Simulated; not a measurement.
# CsBH2: one candidate of a structure search, part 2 of 2

Aim: relax a trial structure of CsBH2 and see where it ends.

DFT PBE, scalar-relativistic, plane waves, PAW. Earlier steps stand in the parts before.

## Step 4: Coarse relaxation, continued

The end of the coarse run is made exact in the group found at a tolerance of 0.06 Å and reduced to its primitive cell.

File input.yaml:

```yaml
crystal:
  lattice:
    - [4.1327614783, 0.0, 0.0]
    - [-2.0663807392, 3.579076428, 0.0]
    - [0.0, 0.0, 6.0968204901]
  atoms:
    - { symbol: Cs, position: [0.0, 0.0, 0.5] }
    - { symbol: B, position: [0.6666666667, 0.3333333333, 0.0] }
    - { symbol: H, position: [0.0, 0.0, 0.9368123153] }
    - { symbol: H, position: [0.0, 0.0, 0.0631876847] }
basis:
  ecutwfc: 420
kpoints:
  mp_grid: { grid: [6, 6, 4] }
hamiltonian:
  xc: pbe
scf:
  occupations: { method: gaussian, width: 0.1 }
  lower_state_search: "off"
output:
  forces: true
  stress: true
  eigenvalues: true
relax:
  adjacent_minimum: "off"
  f_tol: 0.04
  max_steps: 70
  cell: { stress_tol: 0.4 }
```

Run with:

```
$ dft run input.yaml --threads 1 --pin off --max-ram 2048MiB --backend cpu --events-out ev --progress --plain --runs-dir out
```

The log of the run:

```text
Warning: RAYON_NUM_THREADS=1 ignored (pool sized by the plan → 1); use --threads N
Engine: dft, aarch64-unknown-linux-gnu
Pseudopotentials: kind: paw
Pseudopotential: Cs, paw, valence charge 9, recommended cutoff 420 eV (normal), Cs.paw
Pseudopotential: B, paw, valence charge 3, recommended cutoff 420 eV (normal), B.paw
Pseudopotential: H, paw, valence charge 1, recommended cutoff 420 eV (normal), H.paw
Functional definition: PBE
  parameter kappa = 0.804
  parameter beta = 0.06672455060314922
  exchange = pbe_x(kappa = kappa, mu = beta*pi^2/3)
  correlation = pbe_c(beta = beta)
Crystal: 4 atoms, lattice volume = 90.181 Å³
Basis set: ecut = 420 eV, 1737 PW (Γ), exchange–correlation on 60×60×90 points (8 copies of the dense FFT grid, shifted against one another)
Bands: 11, of which v1, the nominal top of the filled ones, is band 7 counted from 1 (6 counted from 0)
Symmetry: 12 space group operations
Space group: P-6m2 (ITA 187), of the structure as read, at distance tolerance 4.5e-5 Å
k-points: 21 of 144 (time reversal used)
Non-local potential: Cs, projectors of the file, l = 0: 3, l = 1: 2, l = 2: 2, l = 3: 2
Non-local potential: B, projectors of the file, l = 0: 2, l = 1: 2, l = 2: 1
Non-local potential: H, projectors of the file, l = 0: 2, l = 1: 1
PAW form: soft (Blöchl's): semilocal exchange-correlation on the pseudo side does not see the compensation charge
PAW one-centre angular grid: Cs, 194 points (default); XC on 64 Gauss nodes
PAW one-centre angular grid: B, 110 points (default); XC on 64 Gauss nodes
PAW one-centre angular grid: H, 110 points (default); XC on 64 Gauss nodes
Initial density: superposition of atomic densities (neutral atoms: chi_scale 0, normalization atom), corrected by the library's trained network
Initial wavefunctions: pseudopotential atomic-orbital guess
Functional: x = pbe(κ = 0.804, μ = 0.2195149727645171), c = pbe(β = 0.06672455060314922)
SCF iter   1: F=—  HF=-5853.326437 eV  |F-HF|=—  |Δ(HF+E_count)|=         —  Δρ=5.95e-3  dr2=4.71e-2  ethr=1.77e-3  ⟨swp⟩=6.0  Hψ=1631  notcnv=0
preconditioner: auto → none  [metal: Δε(μ)=0.019 eV  Ē_g=8.907 eV  σ=0.100 eV  W_gap=0.11  n_scr=8 (ndim 8)  ℏωp=13.5 eV  f_vac=0.000  D(μ)=3.93/eV (n_scr^D=34)  sad-step TF]
SCF iter   2: F=—  HF=-5853.321180 eV  |F-HF|=—  |Δ(HF+E_count)|=   5.26e-3  Δρ=2.98e-3  dr2=1.18e-2  ethr=3.37e-4  ⟨swp⟩=1.0  Hψ=399  notcnv=0
SCF iter   3: F=—  HF=-5853.320150 eV  |F-HF|=—  |Δ(HF+E_count)|=   1.03e-3  Δρ=3.92e-4  dr2=1.99e-4  ethr=8.45e-5  ⟨swp⟩=2.4  Hψ=292  notcnv=0
SCF iter   4: F=—  HF=-5853.320166 eV  |F-HF|=—  |Δ(HF+E_count)|=   1.57e-5  Δρ=1.45e-4  dr2=1.81e-5  ethr=1.42e-6  ⟨swp⟩=2.5  Hψ=370  notcnv=0
SCF iter   5: F=—  HF=-5853.320176 eV  |F-HF|=—  |Δ(HF+E_count)|=   1.00e-5  Δρ=4.28e-5  dr2=3.84e-6  ethr=1.29e-7  ⟨swp⟩=3.0  Hψ=388  notcnv=0
SCF iter   6: F=—  HF=-5853.320175 eV  |F-HF|=—  |Δ(HF+E_count)|=   6.16e-7  Δρ=9.01e-6  dr2=1.07e-7  ethr=2.74e-8  ⟨swp⟩=2.6  Hψ=343  notcnv=0
SCF iter   7: F=-5853.320175 eV  HF=-5853.320175 eV  |F-HF|=3.13e-8  |Δ(HF+E_count)|=   4.56e-8  Δρ=3.61e-6  dr2=4.14e-8  ethr=7.14e-10  ⟨swp⟩=5.5  Hψ=1119  notcnv=0
SCF 1 converged in 7 iterations: F = -5853.320175 eV  dr2 = 4.14e-8
relax step   1: F+E_penalty+E_count = -5853.32017537 eV  Δ(F+E_penalty+E_count) = +0.000e0 eV  max|allowed force component| = 1.118e-1 eV/Å  Δτ_max = 0.0000 Å  P = +0.053 GPa  Ω = 90.181 Å³  (7 SCF iters, dr2 threshold 1.00e-7 eV, accepted)
Crystal: 4 atoms, lattice volume = 90.964 Å³
Basis set: ecut = 420 eV, 1743 PW (Γ), exchange–correlation on 60×60×90 points (8 copies of the dense FFT grid, shifted against one another)
Initial density: handed on by an earlier stage of this run
Initial wavefunctions: those handed on with the density
iter 1 solved again at ethr=2.08e-6 eV; its pass at ethr=3.10e-3 eV (dr2=2.91e-4 eV) is discarded
SCF iter   1: F=—  HF=-5853.322849 eV  |F-HF|=—  |Δ(HF+E_count)|=         —  Δρ=5.71e-4  dr2=2.88e-4  ethr=2.08e-6  ⟨swp⟩=2.1  Hψ=1928  notcnv=0
preconditioner: auto → none  [metal: Δε(μ)=0.002 eV  Ē_g=8.936 eV  σ=0.100 eV  W_gap=0.01  n_scr=8 (ndim 8)  ℏωp=13.5 eV  f_vac=0.000  D(μ)=4.00/eV (n_scr^D=34)]
SCF iter   2: F=—  HF=-5853.322830 eV  |F-HF|=—  |Δ(HF+E_count)|=   1.87e-5  Δρ=1.86e-4  dr2=2.38e-5  ethr=2.06e-6  ⟨swp⟩=2.0  Hψ=273  notcnv=0
SCF iter   3: F=—  HF=-5853.322840 eV  |F-HF|=—  |Δ(HF+E_count)|=   9.56e-6  Δρ=9.67e-5  dr2=7.35e-6  ethr=1.70e-7  ⟨swp⟩=2.2  Hψ=314  notcnv=0
SCF iter   4: F=—  HF=-5853.322843 eV  |F-HF|=—  |Δ(HF+E_count)|=   3.16e-6  Δρ=3.59e-5  dr2=9.57e-7  ethr=5.25e-8  ⟨swp⟩=2.0  Hψ=278  notcnv=0
SCF iter   5: F=-5853.322843 eV  HF=-5853.322843 eV  |F-HF|=9.05e-9  |Δ(HF+E_count)|=   6.82e-7  Δρ=3.14e-6  dr2=8.53e-9  ethr=2.86e-9  ⟨swp⟩=5.9  Hψ=1155  notcnv=0
SCF 2 converged in 5 iterations: F = -5853.322843 eV  dr2 = 8.53e-9
relax step   2: F+E_penalty+E_count = -5853.32284336 eV  Δ(F+E_penalty+E_count) = -2.668e-3 eV  max|allowed force component| = 5.027e-2 eV/Å  Δτ_max = 0.0003 Å  P = +0.071 GPa  Ω = 90.964 Å³  energy of the carried Pulay correction = -3.006e-4 eV  (5 SCF iters, dr2 threshold 4.00e-7 eV, accepted)
Crystal: 4 atoms, lattice volume = 93.156 Å³
Basis set: ecut = 420 eV, 1851 PW (Γ), exchange–correlation on 60×60×90 points (8 copies of the dense FFT grid, shifted against one another)
iter 1 solved again at ethr=7.34e-6 eV; its pass at ethr=3.10e-3 eV (dr2=1.03e-3 eV) is discarded
SCF iter   1: F=—  HF=-5853.324639 eV  |F-HF|=—  |Δ(HF+E_count)|=         —  Δρ=1.02e-3  dr2=1.03e-3  ethr=7.34e-6  ⟨swp⟩=2.4  Hψ=1965  notcnv=0
preconditioner: auto → none  [metal: Δε(μ)=0.038 eV  Ē_g=8.917 eV  σ=0.100 eV  W_gap=0.21  n_scr=8 (ndim 8)  ℏωp=13.3 eV  f_vac=0.000  D(μ)=4.38/eV (n_scr^D=34)]
SCF iter   2: F=—  HF=-5853.324656 eV  |F-HF|=—  |Δ(HF+E_count)|=   1.61e-5  Δρ=3.67e-4  dr2=9.11e-5  ethr=7.34e-6  ⟨swp⟩=1.4  Hψ=256  notcnv=0
SCF iter   3: F=—  HF=-5853.324723 eV  |F-HF|=—  |Δ(HF+E_count)|=   6.78e-5  Δρ=1.66e-4  dr2=2.79e-5  ethr=6.51e-7  ⟨swp⟩=2.8  Hψ=365  notcnv=0
SCF iter   4: F=—  HF=-5853.324734 eV  |F-HF|=—  |Δ(HF+E_count)|=   1.05e-5  Δρ=6.22e-5  dr2=3.31e-6  ethr=1.99e-7  ⟨swp⟩=2.1  Hψ=284  notcnv=0
SCF iter   5: F=-5853.324736 eV  HF=-5853.324736 eV  |F-HF|=4.46e-8  |Δ(HF+E_count)|=   2.60e-6  Δρ=5.61e-6  dr2=3.21e-8  ethr=1.13e-9  ⟨swp⟩=4.5  Hψ=1251  notcnv=0
SCF 3 converged in 5 iterations: F = -5853.324736 eV  dr2 = 3.21e-8
relax step   3: F+E_penalty+E_count = -5853.32473642 eV  Δ(F+E_penalty+E_count) = -1.893e-3 eV  max|allowed force component| = 1.448e-2 eV/Å  Δτ_max = 0.0007 Å  P = +0.044 GPa  Ω = 93.156 Å³  energy of the carried Pulay correction = -1.128e-3 eV  (5 SCF iters, dr2 threshold 1.58e-7 eV, accepted)
Initial wavefunctions: pseudopotential atomic-orbital guess (no wavefunctions were taken with the density)
iter 1 solved again at ethr=6.56e-7 eV; its pass at ethr=3.10e-3 eV (dr2=9.19e-5 eV) is discarded
SCF iter   1: F=—  HF=-5853.325529 eV  |F-HF|=—  |Δ(HF+E_count)|=         —  Δρ=1.47e-4  dr2=1.06e-6  ethr=6.56e-7  ⟨swp⟩=3.0  Hψ=2278  notcnv=0
preconditioner: auto → none  [metal: Δε(μ)=0.041 eV  Ē_g=8.913 eV  σ=0.100 eV  W_gap=0.23  n_scr=8 (ndim 8)  ℏωp=13.3 eV  f_vac=0.000  D(μ)=4.41/eV (n_scr^D=34)]
SCF iter   2: F=—  HF=-5853.325884 eV  |F-HF|=—  |Δ(HF+E_count)|=   3.55e-4  Δρ=7.38e-5  dr2=2.79e-7  ethr=7.54e-9  ⟨swp⟩=2.0  Hψ=350  notcnv=0
SCF iter   3: F=—  HF=-5853.325995 eV  |F-HF|=—  |Δ(HF+E_count)|=   1.11e-4  Δρ=1.47e-5  dr2=1.14e-7  ethr=1.99e-9  ⟨swp⟩=2.1  Hψ=342  notcnv=0
SCF iter   4: F=—  HF=-5853.325998 eV  |F-HF|=—  |Δ(HF+E_count)|=   3.57e-6  Δρ=2.76e-6  dr2=4.53e-9  ethr=8.18e-10  ⟨swp⟩=2.0  Hψ=278  notcnv=0
SCF iter   5: F=-5853.325998 eV  HF=-5853.325998 eV  |F-HF|=2.50e-9  |Δ(HF+E_count)|=   9.24e-8  Δρ=6.11e-7  dr2=8.33e-11  ethr=1.83e-11  ⟨swp⟩=5.2  Hψ=971  notcnv=0
SCF 4 converged in 5 iterations: F = -5853.325998 eV  dr2 = 8.33e-11
relax step   4: F+E_penalty+E_count = -5853.32599841 eV  Δ(F+E_penalty+E_count) = -1.262e-3 eV  max|allowed force component| = 1.682e-2 eV/Å  Δτ_max = 0.0000 Å  P = +0.053 GPa  Ω = 93.156 Å³  stress off target by 7.02e-2 GPa  SCF on the basis re-selected at this cell (its energy is not comparable with the rows above)  (5 SCF iters)
basis re-selected at this cell: Δ(F+E_penalty+E_count) = -1.262e-3 eV, ΔP = +0.010 GPa vs the last step (what re-selecting the basis moved, of the pressure what is left beyond the Pulay correction that the steps carried, after the strain that the cell walked since its last selection, with what the two solves' SCF thresholds leave and, on support functions, any second-order correction that the steps lacked; it is no measure of the basis error at this ecutwfc). This SCF's stress stands 7.02e-2 GPa from its target on what of the cell is left free (relax.cell.stress_tol is 4.00e-1 GPa) and its largest allowed force component is 1.68e-2 eV/Å (relax.f_tol is 4.00e-2 eV/Å): within both
SCF converged after 5 iterations
Free energy (F): -5853.325998 eV
Harris-Foulkes:  -5853.325998 eV  (|F-HF|=2.50e-9)
Internal energy: -5853.303939 eV  (E = F + TS)
E sigma→0 (E₀):  -5853.314969 eV
Entropy (-TS):   -0.022059 eV (-5.515 meV/atom)
Fermi energy:    3.612035 eV
--- Per-component energies (eV) ---
  E_band       = -80.627096
  E_kinetic    = 203.231258
  E_local      = -344.466337  (includes V_loc(G=0)·N_el)
  E_nonlocal   = 49.554301
  E_hartree    = 108.025990
  E_xc         = -218.911399
  E_vxc        = -180.479378  (∫ρ·V_xc dr)
  E_paw        = -5146.120038  (= ΣΔE_a)
  E_vpaw       = -24.516489  (= ΣTr[D̂ρ^β])
  E_aug_tail   = -0.002435  (compensation charges beyond the density's cutoff)
  E_ewald      = -504.615280
  E_smearing   = -0.022059  (= −TS)
  E_closure    = -0.000000  (closes the sum)
  Σ components = -5853.325998   (vs F -5853.325998, Δ=0.00e0)
--- Forces (eV/Å), atoms counted from 1 ---
  atom   1  Cs    -0.00000000    -0.00000000     0.00000000
  atom   2  B     -0.00000000    -0.00000000     0.00000000
  atom   3  H     -0.00000000    -0.00000000     0.01681818
  atom   4  H     -0.00000000    -0.00000000    -0.01681818
  max |Σ_I F_I| component: 2.14e-16 eV/Å
--- Stress (GPa, compression-positive) ---
        0.045140       0.000000       0.000000
        0.000000       0.045140       0.000000
        0.000000       0.000000       0.070163
  P = ⅓ Tr σ = 0.0535 GPa (0.535 kbar)
--- Band table (eV; the first three rows and the last of 21) ---
  k-point 0: bands = ["-19.4691", "-6.3728", "-5.8500", "-5.8500", "-5.2057", "0.0833", "3.6813", "4.4425", "4.9690", "4.9690", "7.7502"]
  k-point 1: bands = ["-19.4678", "-6.7434", "-5.8489", "-5.8489", "-4.6285", "0.1260", "2.7949", "4.9748", "4.9748", "5.0402", "7.6208"]
  k-point 2: bands = ["-19.4666", "-6.9794", "-5.8478", "-5.8478", "-4.1594", "0.1725", "2.2166", "4.9795", "4.9795", "5.0985", "7.5198"]
  k-point 20: bands = ["-19.3477", "-6.5887", "-6.5401", "-6.5302", "-3.5854", "-1.4543", "2.8544", "3.9979", "5.9127", "5.9657", "6.7505"]
--- Relaxed structure (3 steps of the walk, 3 accepted, 1 SCFs on fresh bases) ---
  F+E_penalty+E_count = -5853.32599841 eV   max|allowed force component| = 1.682e-2 eV/Å   (the final SCF, on the basis selected at the relaxed cell)
  cell:  # Å, volume = 93.1560 Å³
    - [4.226660972067645, 2.952343280260632e-11, 0.0]
    - [-2.1133304860593904, 3.660395774980049, 0.0]
    - [0.0, 0.0, 6.021229614327011]
  atoms:
    - { symbol: Cs, position: [-9.251858538650677e-17, 3.700743415363337e-17, 0.5] }
    - { symbol: B, position: [0.6666666666666666, 0.3333333333333333, 0.0] }
    - { symbol: H, position: [-9.251858538650677e-17, 3.700743415363336e-17, 0.9367445777696175] }
    - { symbol: H, position: [-9.251858538650677e-17, 3.700743415363336e-17, 0.06325542223038233] }
```

Run time: 10 s. Hardware: 1 thread of Arm Neoverse V2, shared host; peak memory 0.36 GiB.

The steps of the relaxation:

```csv
step,energy from step 1 (eV/cell),largest force component (eV/Å),pressure (GPa),volume (Å³)
1,0.0000,0.1118,0.05,90.18
2,-0.0027,0.0503,0.07,90.96
3,-0.0046,0.0145,0.04,93.16
4,-0.0058,0.0168,0.05,93.16
```

Step 1 is the start. Step 4 repeats the geometry before it on a plane-wave basis chosen anew for that cell, so its energy need not be comparable with the rows above.

|  | before | after | change |
| --- | --- | --- | --- |
| a (Å) | 4.133 | 4.227 | +2.3 % |
| b (Å) | 4.133 | 4.227 | +2.3 % |
| c (Å) | 6.097 | 6.021 | -1.2 % |
| volume (Å³/atom) | 22.55 | 23.29 | +3.3 % |
| shortest distance (Å) | 0.770 | 0.762 | -1.1 % |
| space group (0.01 Å) | P-6m2 | P-6m2 | same |

The run keeps the 12 symmetry operations of the start, so it could not have lowered the symmetry.

## Step 5: Relaxation on the finer mesh

The end of the coarse run is made exact in the group found at a tolerance of 0.06 Å and reduced to its primitive cell.

File input.yaml:

```yaml
crystal:
  lattice:
    - [4.2266609721, 0.0, 0.0]
    - [-2.113330486, 3.660395775, 0.0]
    - [0.0, 0.0, 6.0212296143]
  atoms:
    - { symbol: Cs, position: [0.0, 0.0, 0.5] }
    - { symbol: B, position: [0.6666666667, 0.3333333333, 0.0] }
    - { symbol: H, position: [0.0, 0.0, 0.9367445778] }
    - { symbol: H, position: [0.0, 0.0, 0.0632554222] }
basis:
  ecutwfc: 420
kpoints:
  mp_grid: { grid: [12, 12, 8] }
hamiltonian:
  xc: pbe
scf:
  occupations: { method: gaussian, width: 0.1 }
output:
  forces: true
  stress: true
  eigenvalues: true
  write_density: true
  write_potential: true
  elf: true
  volumetric_format: npy
relax:
  adjacent_minimum: "off"
  f_tol: 0.01
  max_steps: 80
  cell: { stress_tol: 0.05 }
```

Run with:

```
$ dft run input.yaml --threads 1 --pin off --max-ram 2048MiB --backend cpu --events-out ev --progress --plain --runs-dir out
```

The log of the run, cut to the lines that bear on the results:

```text
Warning: RAYON_NUM_THREADS=1 ignored (pool sized by the plan → 1); use --threads N
[...]
[... 5 set-up lines as earlier in the session ...]
[...]
Crystal: 4 atoms, lattice volume = 93.156 Å³
Basis set: ecut = 420 eV, 1851 PW (Γ), exchange–correlation on 60×60×90 points (8 copies of the dense FFT grid, shifted against one another)
Bands: 11, of which v1, the nominal top of the filled ones, is band 7 counted from 1 (6 counted from 0)
[... 2 set-up lines as earlier in the session ...]
k-points: 95 of 1152 (time reversal used)
[...]
        0.000000      -0.009142       0.000000
        0.000000       0.000000       0.036622
  P = ⅓ Tr σ = 0.0061 GPa (0.061 kbar)
--- Band table (eV; the first three rows and the last of 95) ---
  k-point 0: bands = ["-19.5635", "-6.4482", "-5.9499", "-5.9499", "-5.2765", "0.0174", "3.5502", "4.2942", "4.8807", "4.8807", "7.6298"]
[...]
--- Relaxed structure (3 steps of the walk, 3 accepted, 1 SCFs on fresh bases) ---
  F+E_penalty+E_count = -5853.32205061 eV   max|allowed force component| = 1.150e-3 eV/Å   (the final SCF, on the basis selected at the relaxed cell)
  cell:  # Å, volume = 94.6457 Å³
    - [4.228685905291399, -2.888136056333616e-11, 0.0]
    - [-2.114342952620688, 3.6621494186219894, 0.0]
    - [0.0, 0.0, 6.111662560968439]
  atoms:
    - { symbol: Cs, position: [-9.251858538650678e-17, 3.700743415363335e-17, 0.49999999999999994] }
    - { symbol: B, position: [0.6666666666666666, 0.3333333333333333, 0.0] }
    - { symbol: H, position: [-9.251858538650678e-17, 3.700743415363335e-17, 0.9374135666137368] }
    - { symbol: H, position: [-9.251858538650678e-17, 3.700743415363335e-17, 0.06258643338626316] }
```

Wall time 50 s (1 thread of Arm Neoverse V2, shared host); peak memory 0.45 GiB.

Relaxation path:

| step | energy from step 1 (eV/cell) | largest force component (eV/Å) | pressure (GPa) | volume (Å³) |
| --- | --- | --- | --- | --- |
| 1 | 0.0000 | 0.0287 | 0.21 | 93.16 |
| 2 | -0.0016 | 0.0170 | 0.10 | 93.94 |
| 3 | -0.0020 | 0.0006 | 0.00 | 94.65 |
| 4 | -0.0026 | 0.0011 | 0.01 | 94.65 |

Step 1 is the start. Step 4 repeats the geometry before it on a plane-wave basis chosen anew for that cell, so its energy need not be comparable with the rows above.

|  | before | after | change |
| --- | --- | --- | --- |
| a (Å) | 4.227 | 4.229 | 0.0 % |
| b (Å) | 4.227 | 4.229 | 0.0 % |
| c (Å) | 6.021 | 6.112 | +1.5 % |
| volume (Å³/atom) | 23.29 | 23.66 | +1.6 % |
| shortest distance (Å) | 0.762 | 0.765 | +0.4 % |
| space group (0.01 Å) | P-6m2 | P-6m2 | same |

The run keeps the 12 symmetry operations of the start, so it could not have lowered the symmetry.

Density in a lattice plane of the grid's cell (edges 4.23 and 6.11 Å, at 0.000 of the third edge), which holds Cs and H.

Ten even steps from '0' (-0.01 e/Å³) to '9' (1.96 e/Å³):
```
9520000000000025
5310000000000013
1100000000000001
0000000000000000
0000000000000000
1110000000000011
4431100000001134
5553100000001355
2355210000012553
0145310000013541
2355210000012553
5553100000001355
4431100000001134
1110000000000011
0000000000000000
0000000000000000
1100000000000001
5310000000000013
9520000000000025
8520000000000025
```
Columns run along the first of these edges and rows up along the second, over one cell in 16 and 20 even steps from the bottom left corner. Atoms in the plane (fractional): Cs at (1.00, 0.50), H at (1.00, 0.94), H at (1.00, 0.06).

ELF in the same plane.

Values, 12 rows by 8 columns:
```
0.99 0.94 0.13 0.30 0.59 0.30 0.13 0.94
0.60 0.29 0.07 0.28 0.56 0.28 0.07 0.29
0.19 0.13 0.06 0.10 0.27 0.10 0.06 0.13
0.87 0.82 0.46 0.07 0.05 0.07 0.46 0.82
0.50 0.83 0.83 0.24 0.02 0.24 0.83 0.83
0.02 0.55 0.87 0.36 0.01 0.36 0.87 0.55
0.50 0.83 0.83 0.24 0.02 0.24 0.83 0.83
0.87 0.82 0.46 0.07 0.05 0.07 0.46 0.82
0.19 0.13 0.06 0.10 0.27 0.10 0.06 0.13
0.60 0.29 0.07 0.28 0.56 0.28 0.07 0.29
0.99 0.94 0.13 0.30 0.59 0.30 0.13 0.94
1.00 0.98 0.17 0.27 0.54 0.27 0.17 0.98
```
Columns run along the first of these edges and rows up along the second, over one cell in 8 and 12 even steps from the bottom left corner. Atoms in the plane (fractional): Cs at (1.00, 0.50), H at (1.00, 0.94), H at (1.00, 0.06).

Both are smooth fields of the valence electrons: close to the nuclei they are not physical.

Outside the cores ELF peaks at 1.00 at H; 0.98 beside B, off the lines to its neighbours, 0.8 Å from B.

## Step 6: Changing settings: n_extra_bands 1, accuracy high

File input.yaml:

```yaml
crystal:
  lattice:
    - [4.2286859053, 0.0, 0.0]
    - [-2.1143429526, 3.6621494186, 0.0]
    - [0.0, 0.0, 6.111662561]
  atoms:
    - { symbol: Cs, position: [0.0, 0.0, 0.5] }
    - { symbol: B, position: [0.6666666667, 0.3333333333, 0.0] }
    - { symbol: H, position: [0.0, 0.0, 0.9374135666] }
    - { symbol: H, position: [0.0, 0.0, 0.0625864334] }
basis:
  ecutwfc: 420
kpoints:
  mp_grid: { grid: [12, 12, 8] }
hamiltonian:
  xc: pbe
scf:
  occupations: { method: gaussian, width: 0.1 }
  n_extra_bands: 1
output:
  forces: true
  eigenvalues: true
  stress: true
accuracy: high
```

Run with:

```
$ dft run input.yaml --threads 1 --pin off --max-ram 2048MiB --backend cpu --events-out ev --progress --plain --runs-dir out
```

The log of the run, cut to the lines that bear on the results:

```text
Warning: RAYON_NUM_THREADS=1 ignored (pool sized by the plan → 1); use --threads N
scf.n_extra_bands = 1 over 7 filled bands (N_el = 14.0): the run solves 8 bands
[...]
[... 5 set-up lines as earlier in the session ...]
[...]
Crystal: 4 atoms, lattice volume = 94.646 Å³
Basis set: ecut = 420 eV, 1875 PW (Γ), exchange–correlation on 72×72×96 points (8 copies of the dense FFT grid, shifted against one another)
Bands: 8, of which v1, the nominal top of the filled ones, is band 7 counted from 1 (6 counted from 0)
[... 1 set-up line as earlier in the session ...]
Space group: P-6m2 (ITA 187), of the structure as read, at distance tolerance 4.6e-5 Å
[...]
SCF iter   8: F=-5853.322051 eV  HF=-5853.322051 eV  |F-HF|=3.18e-11  |Δ(HF+E_count)|=   1.74e-9  Δρ=1.56e-7  dr2=2.53e-11  ethr=1.00e-12  ⟨swp⟩=3.9  Hψ=3903  notcnv=0
[...]
SCF converged after 8 iterations
Free energy (F): -5853.322051 eV
[...]
E sigma→0 (E₀):  -5853.312047 eV
Entropy (-TS):   -0.020008 eV (-5.002 meV/atom)
Fermi energy:    3.534895 eV
[...]
--- Forces (eV/Å), atoms counted from 1 ---
  atom   1  Cs    -0.00000000    -0.00000000     0.00000000
  atom   2  B     -0.00000000    -0.00000000     0.00000000
  atom   3  H     -0.00000000    -0.00000000    -0.00114722
  atom   4  H     -0.00000000    -0.00000000     0.00114722
[...]
--- Stress (GPa, compression-positive) ---
       -0.009146      -0.000000       0.000000
        0.000000      -0.009146       0.000000
        0.000000       0.000000       0.036626
  P = ⅓ Tr σ = 0.0061 GPa (0.061 kbar)
--- Band table (eV; the first three rows and the last of 95) ---
  k-point 0: bands = ["-19.5635", "-6.4482", "-5.9499", "-5.9499", "-5.2765", "0.0174", "3.5502", "4.2942"]
[...]
```

Run time: 13 s. Hardware: 1 thread of Arm Neoverse V2, shared host; peak memory 0.42 GiB.

```
    run     ending  energy change  pressure (GPa)  gap (eV)  force (eV/Å)  cycles  time
 step 5  converged              0             0.0      0.00          0.00       -  50 s
variant  converged   0.0 meV/atom             0.0      0.00          0.00       8  13 s
```

The changed input (band count and accuracy level) leaves the energy the same to the digits printed.

## Step 7: Summary of results

This closing draws on all 2 parts. Changes of volume or cell count from the first structure of part 1.

| quantity | value |
| --- | --- |
| symmetry at the end (tolerance 0.05 Å) | space group P-6m2 (No. 187) |
| conventional cell | a = 4.229 Å, b = 4.229 Å, c = 6.112 Å, α = 90.00°, β = 90.00°, γ = 120.00° |
| volume | 23.66 Å³/atom |
| energy over the elements (uncorrected; H, N, O, F and Cl as molecules) | +1.28 eV/atom |
| gap on the mesh | none (metal) |

In words: The space group P-6m2 (No. 187) is kept, and the volume per atom grows by 119.5 % from the first guess. The formation energy is positive, so the separate elements lie lower. No finished test with a distortion of lower symmetry is shown, so the end may be a saddle point.
